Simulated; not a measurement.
# AlGaAs2 (ordered alloy on rocksalt lattice): the dielectric function from several functionals

How does AlGaAs2 (ordered alloy on rocksalt lattice) absorb light if electrons and holes don't interact? Plan: optics with PBE on 6×6×4; optics with r2SCAN on 6×6×4; optics with LDA on 6×6×4.

Computed with an electronic-structure code (plane waves, PAW; no local fields, no excitons, unless a step's input says otherwise).

3 further runs of the same task are left out: 3 that didn't finish.

### Step 1. The system as given

Symmetry: P4/mmm, No. 123, tetragonal system. The conventional cell has a = 3.747 Å, b = 3.747 Å, c = 5.300 Å, α = 90.00°, β = 90.00°, γ = 90.00°. Al (site symmetry 4/mmm) has 6 As at 2.65 Å as nearest neighbours. As (site symmetry 4/mmm) is surrounded by 4 Ga at 2.65 Å and 2 Al at 2.65 Å. Around Ga (site symmetry 4/mmm) lie 6 As at 2.65 Å. Around As (site symmetry 4/mmm) lie 4 Al at 2.65 Å and 2 Ga at 2.65 Å.

As a file:

```xyz
4
Lattice="3.7467 0.0000 0.0000 0.0000 3.7467 0.0000 0.0000 0.0000 5.3000" Properties=species:S:1:pos:R:3 pbc="T T T"
Al    0.0000    0.0000    0.0000
As    0.0000    0.0000    2.6500
Ga    1.8734    1.8734    2.6500
As    1.8734    1.8734    0.0000
```

The cell was relaxed beforehand with r2SCAN; those runs aren't shown.

### Step 2. Optics, PBE

input.yaml

```yaml
crystal:
  lattice:
    - [3.7467262915, 0.0, 0.0]
    - [0.0, 3.7467262915, 0.0]
    - [0.0, 0.0, 5.2999953507]
  atoms:
    - { symbol: Al, position: [0.0, 0.0, 0.0] }
    - { symbol: As, position: [0.0, 0.0, 0.5] }
    - { symbol: Ga, position: [0.5, 0.5, 0.5] }
    - { symbol: As, position: [0.5, 0.5, 0.0] }
kpoints:
  mp_grid: { grid: [6, 6, 4] }
hamiltonian:
  xc: pbe
scf:
  occupations: { method: fermi_dirac, width: 0.02 }
output:
  optics: { e_range: [0, 12], de: 0.05, sigma: 0.1, bands: auto }
```

Command:

```sh
dft run input.yaml --threads 4 --pin off --max-ram 3686MiB --backend cpu --events-out ev --progress --plain --runs-dir out
```

Output:

```text
Warning: RAYON_NUM_THREADS=4 ignored (pool sized by the plan → 4); use --threads N
Engine: dft, x86_64-unknown-linux-gnu
Pseudopotentials: kind: paw
Pseudopotential: Al, paw, valence charge 3, recommended cutoff 420 eV (normal), Al.paw
Pseudopotential: As, paw, valence charge 15, recommended cutoff 420 eV (normal), As.paw
Pseudopotential: Ga, paw, valence charge 13, recommended cutoff 420 eV (normal), Ga.paw
Functional definition: PBE
  parameter kappa = 0.804
  parameter beta = 0.06672455060314922
  exchange = pbe_x(kappa = kappa, mu = beta*pi^2/3)
  correlation = pbe_c(beta = beta)
Crystal: 4 atoms, lattice volume = 74.401 Å³
Basis set: ecut = 420 eV, 1465 PW (Γ)
Bands: 28, of which v1, the nominal top of the filled ones, is band 23 counted from 1 (22 counted from 0)
Symmetry: 16 space group operations
Space group: P4/mmm (ITA 123), of the structure as read, at distance tolerance 4.2e-5 Å
k-points: 30 of 144
Non-local potential: Al, projectors of the file, l = 0: 2, l = 1: 2, l = 2: 1
Non-local potential: As, projectors of the file, l = 0: 2, l = 1: 2, l = 2: 3, l = 3: 1
Non-local potential: Ga, projectors of the file, l = 0: 2, l = 1: 2, l = 2: 3, l = 3: 1
PAW form: soft (Blöchl's): semilocal exchange-correlation on the pseudo side does not see the compensation charge
PAW one-centre angular grid: Al, 110 points (default); XC on 64 Gauss nodes
PAW one-centre angular grid: As, 590 points (default); XC on 64 Gauss nodes
PAW one-centre angular grid: Ga, 590 points (default); XC on 64 Gauss nodes
Initial density: superposition of atomic densities (neutral atoms: chi_scale 0, normalization atom), corrected by the library's trained network
Initial wavefunctions: pseudopotential atomic-orbital guess
Functional: x = pbe(κ = 0.804, μ = 0.2195149727645171), c = pbe(β = 0.06672455060314922)
SCF iter   1: F=—  HF=-14033.237600 eV  |F-HF|=—  |Δ(HF+E_count)|=         —  Δρ=2.66e-3  dr2=9.19e-3  ethr=1.77e-3  ⟨swp⟩=6.4  Hψ=3582  notcnv=0
preconditioner: auto → Kerker (q_TF=auto, 2.518 Å⁻¹)  [metal: Δε(μ)=0.029 eV  Ē_g=12.530 eV  σ=0.020 eV  W_gap=0.34  n_scr=20 (ndim 8)  ℏωp=22.0 eV  f_vac=0.000  D(μ)=2.26/eV (n_scr^D=14)]
SCF iter   2: F=—  HF=-14033.235363 eV  |F-HF|=—  |Δ(HF+E_count)|=   2.24e-3  Δρ=1.73e-3  dr2=3.23e-3  ethr=2.00e-5  ⟨swp⟩=2.0  Hψ=1498  notcnv=0  defer=13
SCF iter   3: F=—  HF=-14033.235126 eV  |F-HF|=—  |Δ(HF+E_count)|=   2.37e-4  Δρ=1.02e-3  dr2=7.38e-4  ethr=7.02e-6  ⟨swp⟩=2.0  Hψ=1343  notcnv=0  defer=13
SCF iter   4: F=—  HF=-14033.234539 eV  |F-HF|=—  |Δ(HF+E_count)|=   5.87e-4  Δρ=3.52e-4  dr2=8.73e-5  ethr=1.60e-6  ⟨swp⟩=2.0  Hψ=1295  notcnv=0  defer=13
SCF iter   5: F=—  HF=-14033.234532 eV  |F-HF|=—  |Δ(HF+E_count)|=   7.48e-6  Δρ=9.06e-5  dr2=9.56e-6  ethr=1.90e-7  ⟨swp⟩=2.0  Hψ=1341  notcnv=0  defer=13
SCF iter   6: F=—  HF=-14033.234535 eV  |F-HF|=—  |Δ(HF+E_count)|=   3.03e-6  Δρ=5.25e-5  dr2=1.86e-6  ethr=2.08e-8  ⟨swp⟩=2.0  Hψ=1359  notcnv=0  defer=13
SCF iter   7: F=—  HF=-14033.234532 eV  |F-HF|=—  |Δ(HF+E_count)|=   3.47e-6  Δρ=2.68e-5  dr2=4.97e-7  ethr=4.04e-9  ⟨swp⟩=2.0  Hψ=1354  notcnv=0  defer=13
SCF iter   8: F=—  HF=-14033.234532 eV  |F-HF|=—  |Δ(HF+E_count)|=   4.95e-8  Δρ=3.59e-6  dr2=6.04e-9  ethr=1.08e-9  ⟨swp⟩=2.0  Hψ=1271  notcnv=0  defer=13
SCF iter   9: F=—  HF=-14033.234532 eV  |F-HF|=—  |Δ(HF+E_count)|=   3.97e-9  Δρ=1.50e-6  dr2=1.94e-9  ethr=1.31e-11  ⟨swp⟩=2.0  Hψ=1512  notcnv=0  defer=13
SCF iter  10: F=—  HF=-14033.234532 eV  |F-HF|=—  |Δ(HF+E_count)|=  6.04e-10  Δρ=5.19e-7  dr2=2.36e-10  ethr=4.21e-12  ⟨swp⟩=2.0  Hψ=1508  notcnv=0  defer=13
SCF iter  11: F=—  HF=-14033.234532 eV  |F-HF|=—  |Δ(HF+E_count)|=  3.64e-11  Δρ=1.51e-7  dr2=2.00e-11  ethr=1.00e-12  ⟨swp⟩=2.3  Hψ=1314  notcnv=0  defer=13
SCF iter  12: F=-14033.234532 eV  HF=-14033.234532 eV  |F-HF|=0.00e0  |Δ(HF+E_count)|=  3.64e-12  Δρ=3.33e-8  dr2=1.22e-12  ethr=1.00e-12  ⟨swp⟩=4.3  Hψ=2012  notcnv=0
SCF 1 converged in 12 iterations: F = -14033.234532 eV  dr2 = 1.22e-12
NSCF: frozen V_eff on 30 k-points
Optics k sum: 0 of 30 k-points
[...]
output.optics: what the bands over the 105 summed would add to eps1, eps2 and the energy-loss function is held between a lower and an upper bound (5 Lanczos steps). eps1, eps2 and their loss function (loss_summed_bands) are given on every row as the summed bands alone make them. Along an axis, on a row where the two bounds hold the loss function to about 1 % of the greater of itself and 0.5 % of |1/eps|, its cell (loss_completed) is given, with the completed eps1 and eps2 that it is formed of (a cell that is left empty reads nan in the table and null in the record). The two bounds hold it so along every axis on all 240 rows up to 12.000 eV. The run works to bound the rows up to 37.978 eV and no higher ones: a peak of the loss function over that energy may be left empty with no warning. To have the run work for it, set output.optics.bands.spectra_wanted_up_to to a higher energy. perfect_screening_sum, loss_f_sum_n_eff and, beside carriers, perfect_screening_limit are those of loss_summed_bands: over the bounded function the two sums would run over rows that are not all bounded, and lack what the bands left out lay past the top of the energy grid. Bounded is said of the bands left out alone, which are those that the basis at basis.ecutwfc holds: it says nothing of that cutoff, of the k-point mesh, of what the sum inside its cells errs by (eps2_relative_error), of the factors of all_electron_strengths, nor of how far the SCF is converged. The bands left out are taken at the k-points, and what their mean over the points' cells stands off that by is in neither bound: the run's estimate of it, which the test of a row counts in, is 0.01 % of |eps| at the most among the values given; where the mean stood off by over 0.5 % the points' spread read 0.1 to 3 times that
SCF converged after 12 iterations
Free energy (F): -14033.234532 eV
Harris-Foulkes:  -14033.234532 eV  (|F-HF|=0.00e0)
Internal energy: -14033.231569 eV  (E = F + TS)
E sigma→0 (E₀):  -14033.233050 eV
Entropy (-TS):   -0.002962 eV (-0.741 meV/atom)
Fermi energy:    10.160725 eV
--- Per-component energies (eV) ---
  E_band       = -471.041459
  E_kinetic    = 345.625254
  E_local      = -5513.922710  (includes V_loc(G=0)·N_el)
  E_nonlocal   = -906.964839
  E_hartree    = 2900.248998
  E_xc         = -268.118447
  E_vxc        = -246.698479  (∫ρ·V_xc dr)
  E_paw        = -6125.683099  (= ΣΔE_a)
  E_vpaw       = 50.421318  (= ΣTr[D̂ρ^β])
  E_aug_tail   = -0.000075  (compensation charges beyond the density's cutoff)
  E_ewald      = -4464.416652
  E_smearing   = -0.002962  (= −TS)
  E_closure    = -0.000000  (closes the sum)
  Σ components = -14033.234532   (vs F -14033.234532, Δ=0.00e0)
--- Band table (eV; the first three rows and the last of 30) ---
  k-point 0: bands = ["-25.2241", "-25.2178", "-25.1819", "-25.1808", "-25.1808", "-25.0045", "-24.9860", "-24.9860", "-24.9782", "-24.9689", "-4.7843", "-4.6825", "-4.6783", "-4.6363", "-4.6363", "-3.2068", "-0.0416", "4.3494", "7.1728", "7.4768", "7.4768", "10.2212", "10.2212", "10.2399", "11.2819", "12.9791", "16.7260", "16.7260"]
  k-point 1: bands = ["-25.2241", "-25.2178", "-25.1819", "-25.1808", "-25.1808", "-25.0043", "-24.9860", "-24.9860", "-24.9782", "-24.9689", "-4.7747", "-4.6824", "-4.6783", "-4.6372", "-4.6372", "-2.9195", "-0.8338", "5.2038", "7.7578", "7.7578", "7.7976", "8.6974", "9.6181", "9.6181", "13.2475", "13.3675", "14.8558", "15.7986"]
  k-point 2: bands = ["-25.2241", "-25.2178", "-25.1818", "-25.1808", "-25.1808", "-25.0042", "-24.9860", "-24.9860", "-24.9782", "-24.9689", "-4.7659", "-4.6824", "-4.6783", "-4.6381", "-4.6381", "-2.1707", "-1.9661", "6.4745", "6.7462", "8.4735", "8.4735", "8.6317", "8.6317", "10.4979", "11.0123", "13.7376", "14.8041", "17.0442"]
  k-point 29: bands = ["-25.2260", "-25.2132", "-25.1815", "-25.1815", "-25.1800", "-25.0023", "-24.9866", "-24.9866", "-24.9801", "-24.9641", "-4.8381", "-4.6882", "-4.6527", "-4.6527", "-4.6176", "-0.0050", "0.2212", "4.3277", "5.2901", "5.4465", "5.4465", "5.5592", "5.5592", "12.7496", "12.8581", "14.3233", "14.4795", "17.0497"]
```

Run time: 1.9 min. Hardware: 4 threads of Intel Xeon Platinum 8488C (Sapphire Rapids), shared host; peak memory 1.2 GiB.

From the head of optics.tsv:

```
# eps2_relative_error = 0.0034
# drude_weight_relative_error = 0.1893
# drude_damping_ev = 0e0
# drude_plasma_energy_squared_ev2(xx yy zz xy xz yz) = 49.450278 49.450278 49.050495 -0.000000 0.000000 0.000000
# drude_plasma_energy_ev(xx yy zz) = 7.032089 7.032089 7.003606
# f_sum_n_eff(xx yy zz) = 22.933377 22.933377 23.008150 of n_electrons = 46.000000
# n_bands = 105
# n_bands_set_by = photon_energy
# valid_up_to_ev = 49.158327
```

The dielectric function from optics.tsv (yy equals xx), one row in 8 (narrow peaks fall between the rows):

```tsv
E (eV)	ε₂ xx	ε₂ zz	ε₁ xx	ε₁ zz
0.05	88.31	111.98	-19485.00	-19351.00
0.45	51.70	48.59	-279.71	-201.92
0.85	12.20	30.22	-71.86	-87.00
1.25	2.58	4.71	-17.83	-23.18
1.65	3.44	5.91	13.37	12.39
2.05	40.96	41.26	15.53	2.98
2.45	38.42	34.39	-7.55	-3.43
2.85	27.00	29.37	-13.10	-11.49
3.25	19.37	18.48	-10.23	-12.01
3.65	14.65	13.85	-11.56	-11.62
4.05	10.37	9.92	-9.62	-9.91
4.45	9.39	9.35	-8.04	-7.96
4.85	7.45	6.65	-7.45	-7.88
5.25	5.30	4.78	-6.41	-5.61
5.65	6.55	7.15	-3.47	-1.37
6.05	6.51	7.01	-5.30	-5.87
6.45	5.21	5.32	-5.59	-5.94
6.85	3.85	3.87	-5.34	-5.48
7.25	3.08	3.06	-4.77	-4.84
7.65	2.46	2.48	-4.24	-4.34
8.05	2.03	2.00	-3.80	-3.80
8.45	1.70	1.67	-3.33	-3.40
8.85	1.42	1.39	-2.97	-3.01
9.25	1.18	1.17	-2.60	-2.61
9.65	1.05	1.02	-2.27	-2.28
10.05	0.92	0.93	-2.01	-2.00
10.45	0.84	0.85	-1.76	-1.77
10.85	0.76	0.77	-1.58	-1.58
11.25	0.68	0.71	-1.39	-1.42
11.65	0.62	0.61	-1.21	-1.28
```

Tallest peaks of ε₂ (mean of the periodic axes): 204.4 at 0.20 eV, 41.1 at 2.00 eV, 39.5 at 2.30 eV. The bands are partly filled, so the low end hangs on the mesh and the damping.

### Step 3. Optics, r2SCAN

Changes to input.yaml since step 2:

```diff
@@ -13,3 +13,3 @@
 hamiltonian:
-  xc: pbe
+  xc: r2scan
 scf:
```

Command:

```sh
dft run input.yaml --threads 4 --pin off --max-ram 3686MiB --backend cpu --events-out ev --progress --plain --runs-dir out
```

Output:

```text
Warning: RAYON_NUM_THREADS=4 ignored (pool sized by the plan → 4); use --threads N
[... 2 set-up lines as earlier in the session ...]
Pseudopotential: Al, paw, valence charge 3, recommended cutoff 500 eV (meta_gga), Al.paw
Pseudopotential: As, paw, valence charge 15, recommended cutoff 500 eV (meta_gga), As.paw
Pseudopotential: Ga, paw, valence charge 13, recommended cutoff 500 eV (meta_gga), Ga.paw
Functional definition: r2SCAN
  parameter k0 = 0.174
  parameter k1 = 0.065
  parameter a1 = 4.9479
  exchange = r2scan_x(k0 = k0, k1 = k1, a1 = a1)
  correlation = r2scan_c
Crystal: 4 atoms, lattice volume = 74.401 Å³
Basis set: ecut = 500 eV, 1891 PW (Γ), exchange–correlation on 120×120×160 points (64 copies of the dense FFT grid, shifted against one another)
Bands: 28, of which v1, the nominal top of the filled ones, is band 23 counted from 1 (22 counted from 0)
[... 2 set-up lines as earlier in the session ...]
k-points: 30 of 144
[... 4 set-up lines as earlier in the session ...]
PAW frozen core: Al, regenerated for the run's functional (the file was generated under x = pbe(κ = 0.804, μ = 0.2195149727645171), c = pbe(β = 0.06672455060314922))
PAW frozen core: As, regenerated for the run's functional (the file was generated under x = pbe(κ = 0.804, μ = 0.2195149727645171), c = pbe(β = 0.06672455060314922))
PAW frozen core: Ga, regenerated for the run's functional (the file was generated under x = pbe(κ = 0.804, μ = 0.2195149727645171), c = pbe(β = 0.06672455060314922))
PAW one-centre angular grid: Al, 302 points (default); XC on 160 Gauss nodes
PAW one-centre angular grid: As, 590 points (default); XC on 160 Gauss nodes
PAW one-centre angular grid: Ga, 590 points (default); XC on 160 Gauss nodes
[... 2 set-up lines as earlier in the session ...]
Functional: x = r2scan, c = r2scan; τ floored in thin density (d = 2e-4 eV/Å³)
SCF iter   1: F=—  HF=-14060.358629 eV  |F-HF|=—  |Δ(HF+E_count)|=         —  Δρ=6.01e-3  dr2=3.01e-2  dr2_τ=8.02e-3  ethr=1.77e-3  ⟨swp⟩=6.6  Hψ=3553  notcnv=0
preconditioner: auto → Resta (q_TF=auto, 2.518 Å⁻¹)  ε∞=3.7  [insulator: Δε(μ)=0.064 eV  Ē_g=13.306 eV  σ=0.020 eV  W_gap=0.66  n_scr=20 (ndim 8)  ℏωp=22.0 eV  f_vac=0.000  D(μ)=1.34/eV (n_scr^D=6)  ε∞_Penn≈3.7]
SCF iter   2: F=—  HF=-14060.412031 eV  |F-HF|=—  |Δ(HF+E_count)|=   5.34e-2  Δρ=2.27e-3  dr2=6.21e-3  dr2_τ=4.77e-5  ethr=6.54e-5  ⟨swp⟩=2.9  Hψ=1961  notcnv=0  defer=18
preconditioner: auto → Kerker (q_TF=auto, 2.518 Å⁻¹)  [metal: Δε(μ)=0.040 eV  Ē_g=13.173 eV  σ=0.020 eV  W_gap=0.46  n_scr=20 (ndim 8)  ℏωp=22.0 eV  f_vac=0.000  D(μ)=2.21/eV (n_scr^D=14)]
SCF iter   3: F=—  HF=-14060.411154 eV  |F-HF|=—  |Δ(HF+E_count)|=   8.77e-4  Δρ=1.64e-3  dr2=2.87e-3  dr2_τ=1.41e-5  ethr=1.35e-5  ⟨swp⟩=2.0  Hψ=1343  notcnv=0  defer=18
SCF iter   4: F=—  HF=-14060.410448 eV  |F-HF|=—  |Δ(HF+E_count)|=   7.06e-4  Δρ=3.82e-4  dr2=1.32e-4  dr2_τ=2.43e-6  ethr=6.24e-6  ⟨swp⟩=2.3  Hψ=1273  notcnv=0  defer=18
SCF iter   5: F=—  HF=-14060.410411 eV  |F-HF|=—  |Δ(HF+E_count)|=   3.66e-5  Δρ=1.68e-4  dr2=1.57e-5  dr2_τ=4.57e-7  ethr=2.86e-7  ⟨swp⟩=2.0  Hψ=1514  notcnv=0  defer=18
SCF iter   6: F=—  HF=-14060.410417 eV  |F-HF|=—  |Δ(HF+E_count)|=   5.38e-6  Δρ=4.22e-5  dr2=1.63e-6  dr2_τ=3.81e-8  ethr=3.41e-8  ⟨swp⟩=2.9  Hψ=1501  notcnv=0  defer=18
SCF iter   7: F=—  HF=-14060.410411 eV  |F-HF|=—  |Δ(HF+E_count)|=   5.36e-6  Δρ=8.69e-6  dr2=7.91e-8  dr2_τ=8.47e-10  ethr=3.55e-9  ⟨swp⟩=2.0  Hψ=1058  notcnv=0  defer=18
SCF iter   8: F=—  HF=-14060.410411 eV  |F-HF|=—  |Δ(HF+E_count)|=   8.48e-9  Δρ=3.03e-6  dr2=1.08e-8  dr2_τ=1.83e-10  ethr=1.72e-10  ⟨swp⟩=2.0  Hψ=1514  notcnv=0  defer=18
SCF iter   9: F=—  HF=-14060.410411 eV  |F-HF|=—  |Δ(HF+E_count)|=   3.19e-9  Δρ=1.41e-6  dr2=1.65e-9  dr2_τ=1.31e-11  ethr=2.36e-11  ⟨swp⟩=2.0  Hψ=1514  notcnv=0  defer=18
SCF iter  10: F=—  HF=-14060.410411 eV  |F-HF|=—  |Δ(HF+E_count)|=   1.02e-9  Δρ=4.68e-7  dr2=1.67e-10  dr2_τ=1.26e-12  ethr=3.59e-12  ⟨swp⟩=2.0  Hψ=1514  notcnv=0  defer=18
SCF iter  11: F=—  HF=-14060.410411 eV  |F-HF|=—  |Δ(HF+E_count)|=  1.06e-10  Δρ=1.32e-7  dr2=1.36e-11  dr2_τ=1.40e-13  ethr=1.00e-12  ⟨swp⟩=2.5  Hψ=1036  notcnv=0  defer=18
SCF iter  12: F=-14060.410411 eV  HF=-14060.410411 eV  |F-HF|=3.64e-12  |Δ(HF+E_count)|=  3.64e-12  Δρ=2.72e-8  dr2=6.92e-13  dr2_τ=5.06e-15  ethr=1.00e-12  ⟨swp⟩=5.8  Hψ=2159  notcnv=0
SCF 1 converged in 12 iterations: F = -14060.410411 eV  dr2 = 6.92e-13
NSCF: frozen V_eff on 30 k-points
Optics k sum: 0 of 30 k-points
[...]
output.optics: what the bands over the 105 summed would add to eps1, eps2 and the energy-loss function is held between a lower and an upper bound (5 Lanczos steps). eps1, eps2 and their loss function (loss_summed_bands) are given on every row as the summed bands alone make them. Along an axis, on a row where the two bounds hold the loss function to about 1 % of the greater of itself and 0.5 % of |1/eps|, its cell (loss_completed) is given, with the completed eps1 and eps2 that it is formed of (a cell that is left empty reads nan in the table and null in the record). The two bounds hold it so along every axis on all 240 rows up to 12.000 eV. The run works to bound the rows up to 37.978 eV and no higher ones: a peak of the loss function over that energy may be left empty with no warning. To have the run work for it, set output.optics.bands.spectra_wanted_up_to to a higher energy. perfect_screening_sum, loss_f_sum_n_eff and, beside carriers, perfect_screening_limit are those of loss_summed_bands: over the bounded function the two sums would run over rows that are not all bounded, and lack what the bands left out lay past the top of the energy grid. Bounded is said of the bands left out alone, which are those that the basis at basis.ecutwfc holds: it says nothing of that cutoff, of the k-point mesh, of what the sum inside its cells errs by (eps2_relative_error), of the factors of all_electron_strengths, nor of how far the SCF is converged. The bands left out are taken at the k-points, and what their mean over the points' cells stands off that by is in neither bound: the run's estimate of it, which the test of a row counts in, is 0.00 % of |eps| at the most among the values given; where the mean stood off by over 0.5 % the points' spread read 0.1 to 3 times that
SCF converged after 12 iterations
Free energy (F): -14060.410411 eV
Harris-Foulkes:  -14060.410411 eV  (|F-HF|=3.64e-12)
Internal energy: -14060.407400 eV  (E = F + TS)
E sigma→0 (E₀):  -14060.408905 eV
Entropy (-TS):   -0.003012 eV (-0.753 meV/atom)
Fermi energy:    9.983651 eV
--- Per-component energies (eV) ---
  E_band       = -499.536067
  E_kinetic    = 345.341711
  E_local      = -5520.928000  (includes V_loc(G=0)·N_el)
  E_nonlocal   = -904.497276
  E_hartree    = 2907.317623
  E_xc         = -248.182362
  E_vxc        = -260.463880  (∫ρ·V_xc dr)
  E_paw        = -6171.414399  (= ΣΔE_a)
  E_vpaw       = 13.110702  (= ΣTr[D̂ρ^β])
  E_aug_tail   = -0.000051  (compensation charges beyond the density's cutoff)
  E_vtau       = 13.265465  (kinetic-family band-sum trace: ∫τ·v_τ [+ j·A + Jᵃ·Aᵃ] dr)
  E_ewald      = -4464.416652
  E_core_change = -3.627993  (= ΣΔE_core)
  E_smearing   = -0.003012  (= −TS)
  E_closure    = -0.000000  (closes the sum)
  Σ components = -14060.410411   (vs F -14060.410411, Δ=0.00e0)
--- Band table (eV; the first three rows and the last of 30) ---
  k-point 0: bands = ["-26.0443", "-26.0346", "-26.0012", "-25.9964", "-25.9964", "-25.8238", "-25.8014", "-25.8014", "-25.7977", "-25.7853", "-5.4566", "-5.3391", "-5.3371", "-5.2913", "-5.2913", "-3.9316", "-0.5936", "3.9772", "7.1313", "7.1790", "7.1790", "10.0350", "10.0350", "10.0516", "11.7061", "13.2434", "17.0310", "17.0310"]
  k-point 1: bands = ["-26.0442", "-26.0346", "-26.0011", "-25.9963", "-25.9963", "-25.8236", "-25.8014", "-25.8014", "-25.7977", "-25.7853", "-5.4461", "-5.3391", "-5.3370", "-5.2923", "-5.2923", "-3.6290", "-1.4341", "4.9144", "7.4732", "7.4732", "7.7325", "8.6494", "9.4122", "9.4122", "13.5177", "13.6551", "15.1201", "16.1507"]
  k-point 2: bands = ["-26.0442", "-26.0346", "-26.0010", "-25.9963", "-25.9963", "-25.8234", "-25.8014", "-25.8014", "-25.7978", "-25.7853", "-5.4367", "-5.3390", "-5.3370", "-5.2933", "-5.2933", "-2.8235", "-2.6460", "6.3230", "6.5641", "8.2225", "8.2225", "8.3851", "8.3851", "10.5037", "11.1028", "14.0079", "15.1623", "17.5319"]
  k-point 29: bands = ["-26.0465", "-26.0293", "-25.9989", "-25.9971", "-25.9971", "-25.8213", "-25.8022", "-25.8022", "-25.8001", "-25.7797", "-5.5139", "-5.3521", "-5.3076", "-5.3076", "-5.2715", "-0.5663", "-0.3084", "4.0257", "5.0169", "5.1318", "5.1318", "5.2093", "5.2093", "12.7739", "12.9776", "14.5141", "14.7517", "17.4887"]
```

It took 2.3 min on 4 threads of Intel Xeon Platinum 8488C (Sapphire Rapids), shared host; peak memory 1.3 GiB.

optics.tsv begins:

```
# eps2_relative_error = 0.0032
# drude_weight_relative_error = 0.2917
# drude_damping_ev = 0e0
# drude_plasma_energy_squared_ev2(xx yy zz xy xz yz) = 44.490077 44.490077 46.561894 -0.000000 0.000000 0.000000
# drude_plasma_energy_ev(xx yy zz) = 6.670088 6.670088 6.823628
# f_sum_n_eff(xx yy zz) = 24.204754 24.204754 24.322615 of n_electrons = 46.000000
# n_bands = 105
# n_bands_set_by = photon_energy
# valid_up_to_ev = 51.800091
```

The dielectric function from optics.tsv (yy equals xx), one row in 15 (narrow peaks fall between the rows):

```
E (eV)  ε₂ xx  ε₂ zz      ε₁ xx      ε₁ zz
  0.05  78.96  93.95  -17549.00  -18415.00
  0.80  12.68  37.87     -64.94     -68.48
  1.55   1.44   2.25      -0.60      -4.38
  2.30  36.80  37.84      18.84       8.84
  3.05  27.39  28.40      -7.00      -5.46
  3.80  17.38  16.11      -7.82      -8.62
  4.55   9.93   9.50      -7.90      -7.77
  5.30   6.98   6.04      -6.63      -6.63
  6.05   4.49   3.85      -3.05      -2.32
  6.80   5.56   5.79      -4.70      -4.90
  7.55   3.58   3.56      -4.59      -4.73
  8.30   2.43   2.40      -3.75      -3.85
  9.05   1.75   1.73      -3.03      -3.11
  9.80   1.24   1.22      -2.43      -2.45
 10.55   1.00   0.99      -1.91      -1.91
 11.30   0.82   0.84      -1.53      -1.54
```

Tallest peaks of ε₂ (mean of the periodic axes): 165.8 at 0.15 eV, 37.1 at 2.30 eV, 32.5 at 2.70 eV. The bands are partly filled, so the low end hangs on the mesh and the damping.

(Part 1 of 2 ends here.)
